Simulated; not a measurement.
# ScAlN2: a trial structure relaxed, part 3 of 3

Where does this trial cell of ScAlN2 go when cell and atoms are let free?

DFT PBE, scalar-relativistic, plane waves, PAW. The steps go on from the part before.

## (5) Relaxation on the finer mesh

The end of the coarse run is made exact in the group found at a tolerance of 0.06 Å and reduced to its primitive cell.

input.yaml

```yaml
crystal:
  lattice:
    - [3.3079522135, 0.0, 0.0]
    - [-1.6539761068, 2.8647706514, 0.0]
    - [0.0, 0.0, 5.9277088235]
  atoms:
    - { symbol: Sc, position: [0.3333333333, 0.6666666667, 0.0] }
    - { symbol: Al, position: [0.6666666667, 0.3333333333, 0.5] }
    - { symbol: "N", position: [0.6666666667, 0.3333333333, 0.2057959941] }
    - { symbol: "N", position: [0.6666666667, 0.3333333333, 0.7942040059] }
basis:
  ecutwfc: 420
kpoints:
  mp_grid: { grid: [12, 12, 6] }
hamiltonian:
  xc: pbe
scf:
  occupations: { method: gaussian, width: 0.01 }
output:
  forces: true
  stress: true
  eigenvalues: true
  write_density: true
  write_potential: true
  elf: true
  volumetric_format: npy
relax:
  adjacent_minimum: "off"
  f_tol: 0.01
  max_steps: 80
  cell: { stress_tol: 0.05 }
```

Command:

```console
dft run input.yaml --threads 1 --pin off --max-ram 2560MiB --backend cpu --events-out ev --progress --plain --runs-dir out
```

What it wrote, shortened:

```text
Warning: RAYON_NUM_THREADS=1 ignored (pool sized by the plan → 1); use --threads N
[...]
Pseudopotentials: kind: paw
Pseudopotential: Sc, paw, valence charge 11, recommended cutoff 420 eV (normal), Sc.paw
Pseudopotential: Al, paw, valence charge 3, recommended cutoff 420 eV (normal), Al.paw
Pseudopotential: N, paw, valence charge 5, recommended cutoff 420 eV (normal), N.paw
Functional definition: PBE
[...]
Crystal: 4 atoms, lattice volume = 56.174 Å³
[...]
  cell:  # Å, volume = 56.1873 Å³
    - [3.30886749676823, 2.88754768741698e-11, 0.0]
    - [-1.6544337484091218, 2.8655633099434734, 0.0]
    - [0.0, 0.0, 5.92582769327103]
  atoms:
    - { symbol: Sc, position: [0.33333333333333326, 0.6666666666666666, 0.0] }
    - { symbol: Al, position: [0.6666666666666666, 0.33333333333333326, 0.49999999999999994] }
    - { symbol: N, position: [0.6666666666666666, 0.33333333333333326, 0.20558324042549936] }
    - { symbol: N, position: [0.6666666666666666, 0.33333333333333326, 0.7944167595745004] }
```

Run time: 32 s. Hardware: 1 thread of Arm Neoverse V2, shared host; peak memory 0.39 GiB.

Step by step:

```csv
step,E - E(step 1) (eV/cell),largest force component (eV/Å),pressure (GPa),volume (Å³)
1,0.0000,0.0317,-0.01,56.17
2,0.0001,0.0046,0.03,56.21
3,-0.0001,0.0056,0.05,56.15
4,0.0000,0.0005,-0.02,56.19
5,-0.0001,0.0005,-0.02,56.19
```

Step 1 is the start. Step 5 repeats the geometry before it on a plane-wave basis chosen anew for that cell, so its energy need not be comparable with the rows above. Step 2 was tried and not accepted.

|  | before | after | change |
| --- | --- | --- | --- |
| a (Å) | 3.308 | 3.309 | 0.0 % |
| b (Å) | 3.308 | 3.309 | 0.0 % |
| c (Å) | 5.928 | 5.926 | 0.0 % |
| volume (Å³/atom) | 14.04 | 14.05 | 0.0 % |
| shortest distance (Å) | 1.744 | 1.745 | 0.0 % |
| space group (0.01 Å) | P-6m2 | P-6m2 | same |

The run keeps the 12 symmetry operations of the start, so it could not have lowered the symmetry.

Density in a lattice plane of the grid's cell (edges 3.31 and 5.93 Å, at 0.333 of the third edge), which holds Al and N.

Ten even steps from '0' (0.07 e/Å³) to '9' (3.60 e/Å³):
```
00000000111000
00000001233210
00000013688521
00000025899731
00000014798631
00000012455310
00000001122110
00000000000000
00000000000000
00000000000000
00000000000000
00000000000000
00000001122110
00000012455310
00000014798631
00000025899731
00000013688521
00000001233210
00000000111000
00000000000000
```
Columns run along the first of these edges and rows up along the second, over one cell in 14 and 20 even steps from the bottom left corner. Atoms in the plane (fractional): Al at (0.67, 0.50), N at (0.67, 0.21), N at (0.67, 0.79).

ELF in the same plane.

Ten even steps from '0' (0.04) to '9' (0.83):
```
00110024555531
10000269999985
41002699867998
62003799501799
62003799745898
52003689999998
42013589999997
42113566533566
42223431000023
33223310011002
42223431000023
42113566533566
42013589999997
52003689999998
62003799745898
62003799501799
41002699867998
10000269999985
00110024555531
01321000000000
```
Columns run along the first of these edges and rows up along the second, over one cell in 14 and 20 even steps from the bottom left corner. Atoms in the plane (fractional): Al at (0.67, 0.50), N at (0.67, 0.21), N at (0.67, 0.79).

Both are smooth fields of the valence electrons: close to the nuclei they are not physical.

Maxima of ELF outside the ion cores: 0.85 in the shell around N, 0.7 Å from N; 0.85 beside N, off the lines to its neighbours, 0.7 Å from N; 0.84 on the N–Al line, 0.8 Å from N.

## (6) What came out

The summary covers parts 1 to 3. Changes of volume or cell count from the first structure of part 1.

```
                                                              quantity                                                                       value
                                symmetry at the end (tolerance 0.02 Å)                                                 space group P-6m2 (No. 187)
                                                     conventional cell  a = 3.309 Å, b = 3.309 Å, c = 5.926 Å, α = 90.00°, β = 90.00°, γ = 120.00°
                                                                volume                                                               14.05 Å³/atom
energy over the elements (uncorrected; H, N, O, F and Cl as molecules)                                                               -0.64 eV/atom
                                                       gap on the mesh                                                                     0.06 eV
```

In words: The space group P-6m2 (No. 187) is kept, and the volume per atom shrinks by 15.0 % from the first guess. It lies below the elements, which doesn't yet make it stable: competing phases were not computed in this session. No finished test with a distortion of lower symmetry is shown, so the end may be a saddle point. Other magnetic orders were not searched.
